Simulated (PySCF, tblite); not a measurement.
# C₂H₄F₃OSb, a complex of two parts: infrared bands, interaction energy, NMR shifts, spin-spin couplings and core binding energies, part 3 of 3

tblite 0.8.0 and PySCF 2.14.0. Atoms count from 0, parts from 1. The steps go on from the part before.

## (8) X-ray photoelectron lines: SCAN, X2C

Job settings and geometry (Å):

```
{"job": {"kind": "xps", "holes": 3}, "charge": 0, "multiplicity": 1, "parts": [{"atoms": "0-3", "charge": 0, "multiplicity": 1}, {"atoms": "4-10", "charge": 0, "multiplicity": 1}]}
F     -0.024501    -1.693226     1.054673
Sb     0.852067     0.025667     1.080099
F     -0.715792     0.983507     1.702332
F      0.377542     0.358709    -0.766270
C     -0.608644    -1.196334     3.920549
C     -0.206365     0.106139     4.442720
O      0.636319    -0.613728     3.542833
H     -1.345666    -1.243987     3.113317
H     -0.513485    -2.092298     4.542535
H      0.194256     0.189181     5.458664
H     -0.661955     1.002844     4.011866
```

Level: delta-SCF UKS SCAN, pcX-2 on the ionised atom, pcseg-1 elsewhere, spin-free X2C.

The program printed:

```text
ground state, core basis on atom 0 (F), 171 functions
  cycle   1  E = -6934.28348498  |g| = 1.11e+00
  cycle   2  E = -6933.25215554  |g| = 2.66e+00
  cycle   3  E = -6934.48616906  |g| = 2.23e-01
  cycle   4  E = -6934.48940573  |g| = 2.06e-01
  cycle   5  E = -6934.49628739  |g| = 3.07e-02
  cycle   6  E = -6934.49646578  |g| = 1.63e-02
  cycle   7  E = -6934.49651879  |g| = 6.35e-03
  cycle   8  E = -6934.49652089  |g| = 1.95e-03
  cycle   9  E = -6934.49652446  |g| = 2.79e-04
  E(ground) = -6934.03404249 Eh
hole in F 1s of atom 0
  cycle   1  E = -6908.17224705  |g| = 2.59e+00
  cycle   2  E = -6908.10334157  |g| = 2.17e+00
  cycle   3  E = -6909.02276325  |g| = 4.53e-01
  cycle   4  E = -6908.94112088  |g| = 6.43e-01
  cycle   5  E = -6909.09151220  |g| = 5.82e-02
  cycle   6  E = -6909.09227630  |g| = 4.72e-02
  cycle   7  E = -6909.09305541  |g| = 1.96e-02
  cycle   8  E = -6909.09320189  |g| = 4.60e-03
  cycle   9  E = -6909.09320934  |g| = 1.97e-03
  cycle  10  E = -6909.09321000  |g| = 1.11e-03
  cycle  11  E = -6909.09321086  |g| = 2.47e-04
  E(ion) = -6908.63789684 Eh   <S^2> = 0.7573   hole on atom = 1.000   binding energy = 691.064 eV
ground state, core basis on atom 2 (F), 171 functions
  cycle   1  E = -6934.49471203  |g| = 1.46e-01
  cycle   2  E = -6934.48918423  |g| = 2.04e-01
  cycle   3  E = -6934.49515063  |g| = 7.09e-02
  cycle   4  E = -6934.49597327  |g| = 1.18e-02
  cycle   5  E = -6934.49599984  |g| = 2.95e-03
  cycle   6  E = -6934.49599752  |g| = 6.32e-04
  cycle   7  E = -6934.49599299  |g| = 2.44e-04
  E(ground) = -6934.03352044 Eh
hole in F 1s of atom 2
  cycle   1  E = -6908.17011357  |g| = 2.59e+00
  cycle   2  E = -6908.10439086  |g| = 2.16e+00
  cycle   3  E = -6909.02315247  |g| = 4.47e-01
  cycle   4  E = -6908.94597631  |g| = 6.29e-01
  cycle   5  E = -6909.08960051  |g| = 5.35e-02
  cycle   6  E = -6909.09029017  |g| = 4.20e-02
  cycle   7  E = -6909.09090609  |g| = 1.71e-02
  cycle   8  E = -6909.09102501  |g| = 4.51e-03
  cycle   9  E = -6909.09102945  |g| = 2.89e-03
  cycle  10  E = -6909.09103005  |g| = 5.09e-04
  cycle  11  E = -6909.09103330  |g| = 2.11e-04
  E(ion) = -6908.63597552 Eh   <S^2> = 0.7573   hole on atom = 1.000   binding energy = 691.102 eV
ground state, core basis on atom 6 (O), 171 functions
  cycle   1  E = -6934.48261960  |g| = 1.22e-01
  cycle   2  E = -6934.47850554  |g| = 1.74e-01
  cycle   3  E = -6934.48321995  |g| = 5.21e-02
  cycle   4  E = -6934.48367197  |g| = 1.06e-02
  cycle   5  E = -6934.48369318  |g| = 3.53e-03
  cycle   6  E = -6934.48369249  |g| = 7.08e-04
  cycle   7  E = -6934.48369462  |g| = 1.99e-04
  E(ground) = -6934.01596365 Eh
hole in O 1s of atom 6
  cycle   1  E = -6913.82163893  |g| = 2.23e+00
  cycle   2  E = -6910.45746078  |g| = 3.02e+00
  cycle   3  E = -6913.84424791  |g| = 1.37e+00
  cycle   4  E = -6914.60717133  |g| = 3.99e-01
  cycle   5  E = -6914.63174886  |g| = 2.59e-01
  cycle   6  E = -6914.65017908  |g| = 1.16e-01
  cycle   7  E = -6914.65465414  |g| = 2.61e-02
  cycle   8  E = -6914.65489760  |g| = 6.40e-03
  cycle   9  E = -6914.65491432  |g| = 2.15e-03
  cycle  10  E = -6914.65491632  |g| = 7.18e-04
  cycle  11  E = -6914.65491760  |g| = 6.85e-04
  cycle  12  E = -6914.65491523  |g| = 1.30e-04
  E(ion) = -6914.18776499 Eh   <S^2> = 0.7651   hole on atom = 1.000   binding energy = 539.553 eV

== part 1 alone, relaxed ==
ground state, core basis on atom 0 (F), 109 functions
  cycle   1  E = -6780.51713382  |g| = 1.05e+00
  cycle   2  E = -6779.38463193  |g| = 2.72e+00
  cycle   3  E = -6780.70309793  |g| = 1.66e-01
  cycle   4  E = -6780.69932113  |g| = 2.41e-01
  cycle   5  E = -6780.70843500  |g| = 2.66e-02
  cycle   6  E = -6780.70859513  |g| = 2.59e-03
  cycle   7  E = -6780.70860050  |g| = 6.92e-04
  cycle   8  E = -6780.70859676  |g| = 6.02e-04
  cycle   9  E = -6780.70859796  |g| = 1.37e-04
  E(ground) = -6780.23504322 Eh
hole in F 1s of atom 0
  cycle   1  E = -6754.36116931  |g| = 2.59e+00
  cycle   2  E = -6754.29363450  |g| = 2.17e+00
  cycle   3  E = -6755.19842731  |g| = 4.83e-01
  cycle   4  E = -6755.10090331  |g| = 6.93e-01
  cycle   5  E = -6755.27673940  |g| = 4.04e-02
  cycle   6  E = -6755.27742785  |g| = 1.57e-02
  cycle   7  E = -6755.27751155  |g| = 1.14e-02
  cycle   8  E = -6755.27755517  |g| = 3.18e-03
  cycle   9  E = -6755.27756032  |g| = 5.94e-04
  cycle  10  E = -6755.27756166  |g| = 1.04e-04
  E(ion) = -6754.81154270 Eh   <S^2> = 0.7576   hole on atom = 1.000   binding energy = 691.809 eV
ground state, core basis on atom 2 (F), 109 functions
  cycle   1  E = -6780.70707396  |g| = 1.46e-01
  cycle   2  E = -6780.70098990  |g| = 2.11e-01
  cycle   3  E = -6780.70749031  |g| = 7.30e-02
  cycle   4  E = -6780.70836475  |g| = 1.38e-02
  cycle   5  E = -6780.70838787  |g| = 2.90e-03
  cycle   6  E = -6780.70838985  |g| = 6.99e-04
  cycle   7  E = -6780.70838686  |g| = 3.72e-04
  E(ground) = -6780.23528794 Eh
hole in F 1s of atom 2
  cycle   1  E = -6754.36122534  |g| = 2.59e+00
  cycle   2  E = -6754.29397100  |g| = 2.17e+00
  cycle   3  E = -6755.19858714  |g| = 4.83e-01
  cycle   4  E = -6755.10109683  |g| = 6.93e-01
  cycle   5  E = -6755.27675257  |g| = 4.03e-02
  cycle   6  E = -6755.27745423  |g| = 1.45e-02
  cycle   7  E = -6755.27756410  |g| = 5.02e-03
  cycle   8  E = -6755.27756591  |g| = 4.93e-03
  cycle   9  E = -6755.27757266  |g| = 6.19e-04
  cycle  10  E = -6755.27757375  |g| = 9.55e-05
  E(ion) = -6754.81169803 Eh   <S^2> = 0.7575   hole on atom = 1.000   binding energy = 691.811 eV

== part 2 alone, relaxed ==
ground state, core basis on atom 2 (O), 93 functions
  cycle   1  E = -153.75004816  |g| = 6.07e-01
  cycle   2  E = -153.53352822  |g| = 1.23e+00
  cycle   3  E = -153.81452793  |g| = 1.03e-01
  cycle   4  E = -153.81633624  |g| = 4.34e-02
  cycle   5  E = -153.81679820  |g| = 9.23e-03
  cycle   6  E = -153.81681273  |g| = 1.18e-03
  cycle   7  E = -153.81681293  |g| = 6.72e-05
  E(ground) = -153.82124765 Eh
hole in O 1s of atom 2
  cycle   1  E = -133.20267350  |g| = 2.22e+00
  cycle   2  E = -132.60428722  |g| = 2.30e+00
  cycle   3  E = -133.94612518  |g| = 4.88e-01
  cycle   4  E = -134.00828831  |g| = 1.40e-01
  cycle   5  E = -134.01520858  |g| = 4.22e-02
  cycle   6  E = -134.01598504  |g| = 9.34e-03
  cycle   7  E = -134.01602298  |g| = 1.66e-03
  cycle   8  E = -134.01602459  |g| = 3.75e-04
  E(ion) = -134.02044654 Eh   <S^2> = 0.7652   hole on atom = 1.000   binding energy = 538.807 eV
```

It took 52 s on 1 thread of Intel Xeon 6975P-C, shared host; peak memory 0.54 GiB.

Atoms past Kr, which the light-atom basis doesn't hold, take an all-electron relativistic set.

The holes in one table. −ε is the ground-state orbital energy:

```tsv
hole	stands for	environment	ΔSCF (eV)	−ε (eV)	⟨S²⟩
F1s on F0	F0	fluorine bonded to Sb	691.06	665.9	0.757
F1s on F2	F2	fluorine bonded to Sb	691.10	665.9	0.757
O1s on O6	O6	oxygen bonded to 2 C	539.55	518.2	0.765
```

What binding changes (parts relaxed alone, same level, their own basis):

```tsv
hole	alone (eV)	in the cluster	change (eV)
F1s on F0	691.81	691.06	-0.74
F1s on F2	691.81	691.10	-0.71
O1s on O6	538.81	539.55	+0.75
```

## (9) Counterpoise and decomposition: B3LYP-D4/def2-SVP

Same as in step 8 but for these lines:

```diff
@@ -1,2 +1,2 @@
-{"job": {"kind": "xps", "holes": 3}, "charge": 0, "multiplicity": 1, "parts": [{"atoms": "0-3", "charge": 0, "multiplicity": 1}, {"atoms": "4-10", "charge": 0, "multiplicity": 1}]}
+{"job": {"kind": "inter", "xc": "B3LYP", "basis": "def2-SVP", "disp": "d4"}, "charge": 0, "multiplicity": 1, "parts": [{"atoms": "0-3", "charge": 0, "multiplicity": 1}, {"atoms": "4-10", "charge": 0, "multiplicity": 1}]}
 F     -0.024501    -1.693226     1.054673
```

Method: B3LYP-D4/def2-SVP interaction energy, counterpoise and uncorrected, gas phase.

The program printed:

```text
part 1, own basis, geometry of the cluster
coarse grid: 23928 points
cycle   1  E = -538.9586866475  dE = -2.463e+01  |g| = 2.090e+00  |ddm| = 9.760e+00
cycle   2  E = -539.3057181027  dE = -3.470e-01  |g| = 1.487e+00  |ddm| = 5.175e+00
cycle   3  E = -539.6284804248  dE = -3.228e-01  |g| = 6.095e-01  |ddm| = 2.048e+00
cycle   4  E = -539.6854436330  dE = -5.696e-02  |g| = 1.590e-01  |ddm| = 4.687e-01
cycle   5  E = -539.6898914787  dE = -4.448e-03  |g| = 1.413e-02  |ddm| = 1.218e-01
cycle   6  E = -539.6899334534  dE = -4.197e-05  |g| = 6.349e-03  |ddm| = 1.653e-02
cycle   7  E = -539.6899403403  dE = -6.887e-06  |g| = 1.068e-03  |ddm| = 4.953e-03
final grid: 48856 points
cycle   8  E = -539.6900658248  dE =  2.955e-07  |g| = 2.180e-03  |ddm| = 2.576e-03
cycle   9  E = -539.6900632583  dE =  2.566e-06  |g| = 4.403e-03  |ddm| = 4.414e-03
cycle  10  E = -539.6900666699  dE = -3.412e-06  |g| = 6.020e-05  |ddm| = 2.928e-03
cycle  11  E = -539.6900666705  dE = -5.738e-10  |g| = 5.230e-05  |ddm| = 1.101e-04
cycle  12  E = -539.6900666710  dE = -4.617e-10  |g| = 2.254e-06  |ddm| = 3.337e-05
converged SCF energy = -539.6900666710

part 2, own basis, geometry of the cluster
coarse grid: 5744 points
cycle   1  E = -153.5713145682  dE =  3.562e-01  |g| = 5.747e-01  |ddm| = 2.584e+00
cycle   2  E = -153.4189992207  dE =  1.523e-01  |g| = 1.054e+00  |ddm| = 1.422e+00
cycle   3  E = -153.6366170411  dE = -2.176e-01  |g| = 5.863e-02  |ddm| = 9.461e-01
cycle   4  E = -153.6372521131  dE = -6.351e-04  |g| = 2.742e-02  |ddm| = 6.919e-02
cycle   5  E = -153.6374391391  dE = -1.870e-04  |g| = 5.280e-03  |ddm| = 2.921e-02
cycle   6  E = -153.6374448791  dE = -5.740e-06  |g| = 1.562e-04  |ddm| = 4.197e-03
final grid: 55112 points
cycle   7  E = -153.6706330002  dE = -1.580e-05  |g| = 4.086e-03  |ddm| = 1.485e-02
cycle   8  E = -153.6706287281  dE =  4.272e-06  |g| = 6.243e-03  |ddm| = 7.220e-03
cycle   9  E = -153.6706366524  dE = -7.924e-06  |g| = 8.766e-04  |ddm| = 4.414e-03
cycle  10  E = -153.6706368163  dE = -1.639e-07  |g| = 5.579e-05  |ddm| = 8.469e-04
cycle  11  E = -153.6706368169  dE = -6.115e-10  |g| = 1.216e-05  |ddm| = 6.002e-05
converged SCF energy = -153.6706368169

part 1, own basis, relaxed alone
coarse grid: 23928 points
cycle   1  E = -538.9654214781  dE = -2.462e+01  |g| = 2.086e+00  |ddm| = 9.775e+00
cycle   2  E = -539.3222093957  dE = -3.568e-01  |g| = 1.463e+00  |ddm| = 5.209e+00
cycle   3  E = -539.6357184212  dE = -3.135e-01  |g| = 5.790e-01  |ddm| = 2.034e+00
cycle   4  E = -539.6865577885  dE = -5.084e-02  |g| = 1.558e-01  |ddm| = 4.468e-01
cycle   5  E = -539.6907665866  dE = -4.209e-03  |g| = 1.184e-02  |ddm| = 1.174e-01
cycle   6  E = -539.6908022664  dE = -3.568e-05  |g| = 6.889e-04  |ddm| = 1.461e-02
cycle   7  E = -539.6908023665  dE = -1.002e-07  |g| = 4.003e-04  |ddm| = 1.182e-03
final grid: 48856 points
cycle   8  E = -539.6909507778  dE = -2.398e-07  |g| = 8.402e-04  |ddm| = 1.256e-03
cycle   9  E = -539.6909504342  dE =  3.437e-07  |g| = 1.631e-03  |ddm| = 1.660e-03
cycle  10  E = -539.6909509008  dE = -4.667e-07  |g| = 4.751e-05  |ddm| = 1.100e-03
cycle  11  E = -539.6909509012  dE = -3.105e-10  |g| = 1.611e-05  |ddm| = 5.596e-05
converged SCF energy = -539.6909509012

part 2, own basis, relaxed alone
coarse grid: 5744 points
cycle   1  E = -153.5755950793  dE =  3.863e-01  |g| = 5.593e-01  |ddm| = 2.591e+00
cycle   2  E = -153.4443546770  dE =  1.312e-01  |g| = 9.971e-01  |ddm| = 1.363e+00
cycle   3  E = -153.6371046754  dE = -1.927e-01  |g| = 5.543e-02  |ddm| = 8.987e-01
cycle   4  E = -153.6376654468  dE = -5.608e-04  |g| = 2.495e-02  |ddm| = 6.262e-02
cycle   5  E = -153.6378195810  dE = -1.541e-04  |g| = 5.255e-03  |ddm| = 2.702e-02
cycle   6  E = -153.6378254001  dE = -5.819e-06  |g| = 1.336e-04  |ddm| = 4.290e-03
final grid: 55112 points
cycle   7  E = -153.6710293741  dE = -1.500e-05  |g| = 4.056e-03  |ddm| = 1.362e-02
cycle   8  E = -153.6710257099  dE =  3.664e-06  |g| = 5.972e-03  |ddm| = 7.005e-03
cycle   9  E = -153.6710329444  dE = -7.234e-06  |g| = 8.191e-04  |ddm| = 4.218e-03
cycle  10  E = -153.6710330872  dE = -1.429e-07  |g| = 5.346e-05  |ddm| = 7.868e-04
cycle  11  E = -153.6710330878  dE = -5.905e-10  |g| = 1.200e-05  |ddm| = 5.904e-05
converged SCF energy = -153.6710330878

cluster
final grid: 103968 points
cycle   1  E = -693.3844644714  dE = -3.025e-02  |g| = 4.822e-02  |ddm| = 7.584e-01
cycle   2  E = -693.3843284567  dE =  1.360e-04  |g| = 6.828e-02  |ddm| = 1.264e-01
cycle   3  E = -693.3852144679  dE = -8.860e-04  |g| = 1.401e-02  |ddm| = 5.841e-02
cycle   4  E = -693.3852448172  dE = -3.035e-05  |g| = 5.073e-03  |ddm| = 1.304e-02
cycle   5  E = -693.3852505822  dE = -5.765e-06  |g| = 1.178e-03  |ddm| = 5.246e-03
cycle   6  E = -693.3852508009  dE = -2.187e-07  |g| = 6.816e-04  |ddm| = 1.440e-03
cycle   7  E = -693.3852508905  dE = -8.967e-08  |g| = 6.895e-05  |ddm| = 5.513e-04
cycle   8  E = -693.3852508913  dE = -7.260e-10  |g| = 3.754e-05  |ddm| = 8.467e-05
cycle   9  E = -693.3852508915  dE = -2.390e-10  |g| = 1.088e-05  |ddm| = 3.389e-05
converged SCF energy = -693.3852508915

part 1 in the basis of the cluster
final grid: 103968 points
cycle   1  E = -539.6970021955  dE = -6.956e-03  |g| = 2.154e-02  |ddm| = 4.187e-01
cycle   2  E = -539.6968894687  dE =  1.127e-04  |g| = 3.504e-02  |ddm| = 4.192e-02
cycle   3  E = -539.6970981222  dE = -2.087e-04  |g| = 3.530e-03  |ddm| = 2.479e-02
cycle   4  E = -539.6971000136  dE = -1.891e-06  |g| = 1.701e-03  |ddm| = 4.113e-03
cycle   5  E = -539.6971004488  dE = -4.352e-07  |g| = 6.830e-04  |ddm| = 1.576e-03
cycle   6  E = -539.6971005320  dE = -8.317e-08  |g| = 1.737e-05  |ddm| = 6.117e-04
cycle   7  E = -539.6971005320  dE = -3.411e-11  |g| = 1.154e-05  |ddm| = 2.326e-05
converged SCF energy = -539.6971005320

part 2 in the basis of the cluster
final grid: 103968 points
cycle   1  E = -153.6745710627  dE = -3.935e-03  |g| = 1.800e-02  |ddm| = 2.452e-01
cycle   2  E = -153.6744998840  dE =  7.118e-05  |g| = 2.904e-02  |ddm| = 4.345e-02
cycle   3  E = -153.6746590576  dE = -1.592e-04  |g| = 2.965e-03  |ddm| = 2.367e-02
cycle   4  E = -153.6746605327  dE = -1.475e-06  |g| = 1.402e-03  |ddm| = 3.157e-03
cycle   5  E = -153.6746610404  dE = -5.077e-07  |g| = 8.226e-05  |ddm| = 1.420e-03
cycle   6  E = -153.6746610421  dE = -1.662e-09  |g| = 1.547e-05  |ddm| = 1.244e-04
cycle   7  E = -153.6746610421  dE = -4.459e-11  |g| = 9.548e-06  |ddm| = 2.491e-05
converged SCF energy = -153.6746610421

Interaction energy (kcal/mol)
  counterpoise      -12.689
  uncorrected       -19.641
  dispersion part    -4.224
  deformation         0.800
  binding           -11.888

Decomposition of the uncorrected value (kcal/mol)
  electrostatic     -22.363
  Pauli              26.423
  orbital           -19.476
  dispersion         -4.224

Charge of each part in the cluster: -0.081 0.081
```

Run time: 23 s. Hardware: 1 thread of Intel Xeon 6975P-C, shared host; peak memory 0.6 GiB.

Counterpoise interaction energy: -12.69 kcal/mol.

## (10) Comparing the runs

Energies in kcal/mol, with wall time:

```tsv
run	counterpoise	BSSE	electrostatic	Pauli	orbital	dispersion	time
PBE0-D3(BJ)/def2-SVPD	-13.62	1.78	-27.97	31.73	-16.88	-2.28	36 s
B3LYP-D4/def2-SVP	-12.69	6.95	-22.36	26.42	-19.48	-4.22	23 s
```

## (11) What came out

What follows sums up all 3 parts.

| quantity | value |
| --- | --- |
| binding energy (GFN2-xTB) | -17.91 kcal/mol |
| strongest single infrared mode (GFN2-xTB) | 387 cm⁻¹ |
| point group | C1 |
| rotational constants (main isotopes) | 3.36, 1.05, 0.98 GHz |
| interaction energy, counterpoise (PBE0-D3(BJ)/def2-SVPD) | -13.62 kcal/mol |
| superposition error | 1.78 kcal/mol |
| binding energy (with deformation) | -13.10 kcal/mol |
| ΔG of binding, 298 K, 1 atm (xTB thermal terms) | -1.7 kcal/mol |
| $^{13}$C shifts against TMS (PBE0/def2-SVP+pcSseg-1) | 43.1, 42.8 ppm |
| $^{1}$H shifts against TMS (PBE0/def2-SVP+pcSseg-1) | 3.38, 3.36, 2.72, 2.66 ppm |
| $^{19}$F shifts against CFCl3 (PBE0/def2-SVP+pcSseg-1) | -22.9, -66.0, -94.0 ppm |
| $^{17}$O shifts against H2O (PBE0/def2-SVP+pcSseg-1) | 11.3 ppm |
| largest proton shift on binding | H10, +0.96 ppm |
| largest coupling of the table (B3LYP/def2-TZVP+pcJ-1) | $^{1}J$(C,H) C4–H7, 192.3 Hz |
| F1s binding energies, SCAN/pcX-2 (standing for 2 of 3 atoms) | F2 691.10, F0 691.06 eV |
| O1s binding energies, SCAN/pcX-2 | O6 539.55 eV |
| range of the interaction energy over the runs of this table | -13.62 to -12.69 kcal/mol |

In words: In the structure that the search hands on, at its xTB geometry, the leading contact, judged by the atoms' radii, is Sb1···O6 (inside the van der Waals sum, 2.59 Å). A later relaxation moves these distances. No mode is imaginary at GFN2-xTB; the softest lies at 57 cm⁻¹. Over 6 steps the energy fell by 0.202 eV; of the close pairs, Sb1–F3 changed most, 1.976 to 1.935 Å. The attractive terms split as electrostatic 59 %, orbital 36 %, dispersion 5 %, against 31.73 kcal/mol of Pauli repulsion. With harmonic xTB thermal terms the free energy of binding in the gas phase is about -1.7 kcal/mol; soft modes make that rough. On binding (GIAO PBE0/pcSseg-1 Sb:def2-SVP NMR shielding, core potentials from Rb on, gas phase), H10 moves most among the protons, 0.96 ppm downfield. Density functionals describe couplings to fluorine poorly, F–F couplings above all, so those rows are rough. The F1s levels computed lie within 0.04 eV of one another, too close to rank. Only 2 of the 3 F atoms are covered by sound results. The interaction energy runs from -13.62 (PBE0-D3(BJ)/def2-SVPD) to -12.69 kcal/mol (B3LYP-D4/def2-SVP). Outside the core-level steps, atoms from Rb on carry core potentials, lighter ones are non-relativistic, and spin-orbit coupling is left out. Spin-orbit coupling is left out, which matters for shieldings and couplings at and beside the heavy atoms.
